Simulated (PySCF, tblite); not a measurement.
# C₆H₁₄BNSi: geometry, infrared bands and NMR shifts

Wanted: the infrared bands and NMR shifts of C₆H₁₄BNSi (`CN1BC=C(C[SiH3])CC1`), by calculation.

The runs use tblite 0.8.0 and PySCF 2.14.0, with density-fitted response routines of our own; the level of theory stands in each step. All values are computed, except where a source is named. Atoms are numbered from 0 throughout.

### 1 The starting structure

23 atoms, charge 0, multiplicity 1; geometry from: force field or distance geometry start.

Bonds of the start (Å): C0–N1 1.46, N1–B2 1.54, B2–C3 1.55, C3–C4 1.36, C4–C5 1.50, C5–Si6 1.88, C4–C7 1.51, C7–C8 1.54, C8–N1 1.49, C0–H9 1.12, C0–H10 1.11, C0–H11 1.12, B2–H12 1.19, C3–H13 1.08, C5–H14 1.11, C5–H15 1.11, Si6–H16 1.48, Si6–H17 1.47, Si6–H18 1.47, C7–H19 1.11, C7–H20 1.11, C8–H21 1.12, C8–H22 1.11.

### 2 Geometry optimisation with GFN2-xTB

The job: settings as JSON, then the geometry in Å.

```
{"job": {"kind": "relax", "xc": "GFN2-xTB", "basis": "xTB"}, "charge": 0, "multiplicity": 1}
C     -3.160100     1.114000     0.172800
N     -2.089900     0.268700    -0.344000
B     -1.034800     1.123500    -1.067400
C      0.430400     0.609000    -1.138300
C      0.774900    -0.511800    -0.441100
C      2.188800    -1.018300    -0.511900
Si     3.311600     0.026200     0.572000
C     -0.266700    -1.323200     0.290800
C     -1.432000    -0.453700     0.786300
H     -3.693400     1.621300    -0.664900
H     -2.790200     1.885000     0.881300
H     -3.931300     0.492200     0.698100
H     -1.390100     1.984600    -1.801500
H      1.170800     1.155200    -1.707800
H      2.563500    -0.988400    -1.553500
H      2.244000    -2.065600    -0.137000
H      2.823400    -0.020100     1.965100
H      4.679300    -0.513400     0.517800
H      3.302300     1.417300     0.105200
H      0.195100    -1.835100     1.165800
H     -0.670600    -2.100400    -0.396500
H     -1.056800     0.267400     1.553300
H     -2.172900    -1.107100     1.293000
```

The run is started by

```
OMP_NUM_THREADS=1 python probes_run.py task.json out
```

One launch serves the whole session: the jobs run in the order shown.

**Question.** This job is followed by: GFN2-xTB harmonic vibrations, gas phase; GIAO PBE0/pcSseg-1 NMR shielding, non-relativistic, gas phase. What will the session give for the following? strongest single infrared mode (GFN2-xTB); zero-point energy (GFN2-xTB); 13C shifts against TMS (PBE0/pcSseg-1); 1H shifts against TMS (PBE0/pcSseg-1, means over atoms taken as alike); 15N shifts against NH3 (PBE0/pcSseg-1); 11B shifts against BF3·OEt2 (PBE0/pcSseg-1); 29Si shifts against TMS (PBE0/pcSseg-1); surface potential, least and greatest.

**Answer**, as computed:

| quantity | value |
| --- | --- |
| strongest single infrared mode (GFN2-xTB) | 2242 cm⁻¹, 388 km/mol |
| zero-point energy (GFN2-xTB) | 116.5 kcal/mol |
| 13C shifts against TMS (PBE0/pcSseg-1) | 160.3, 131.4, 52.0, 46.4, 36.1, 25.7 ppm |
| 1H shifts against TMS (PBE0/pcSseg-1, means over atoms taken as alike) | 6.11, 4.74, 3.88, 3.12, 3.05, 2.25, 1.89 ppm |
| 15N shifts against NH3 (PBE0/pcSseg-1) | 124.3 ppm |
| 11B shifts against BF3·OEt2 (PBE0/pcSseg-1) | 30.5 ppm |
| 29Si shifts against TMS (PBE0/pcSseg-1) | -68.4 ppm |
| surface potential, least and greatest | -0.76 V and 0.84 V |

The optimisation took 90 steps and gained 0.876 eV; among the close pairs (by a distance rule), N1–B2 changed most, from 1.539 to 1.387 Å. All 63 modes are real, so the xTB geometry is a minimum. The strongest single mode, at 2242 cm⁻¹, moves mainly H16. Unscaled tight-binding wavenumbers are off by several per cent, some by more. Its intensities can rank the bands wrongly. H13 (hydrogen on an alkene CH) lies farthest downfield among hydrogen, at 6.11 ppm; a vinylic proton, deshielded by the sp2 carbon and the C=C anisotropy. At PBE0/pcSseg-1: The largest span, 252 ppm, is at C4, where the paramagnetic term is -239 ppm. At PBE0/pcSseg-1, counted by nearest atom on the grid, the HOMO lies on N1 27 %; C3, C4 about 20 % each, the LUMO on C4 26 %; B2 20 %.

Wall time with 23 atoms in the input: PBE0/pcSseg-1 NMR shielding in PySCF, 2 min, on one thread of Arm Neoverse N1. The hosts were shared with other jobs.
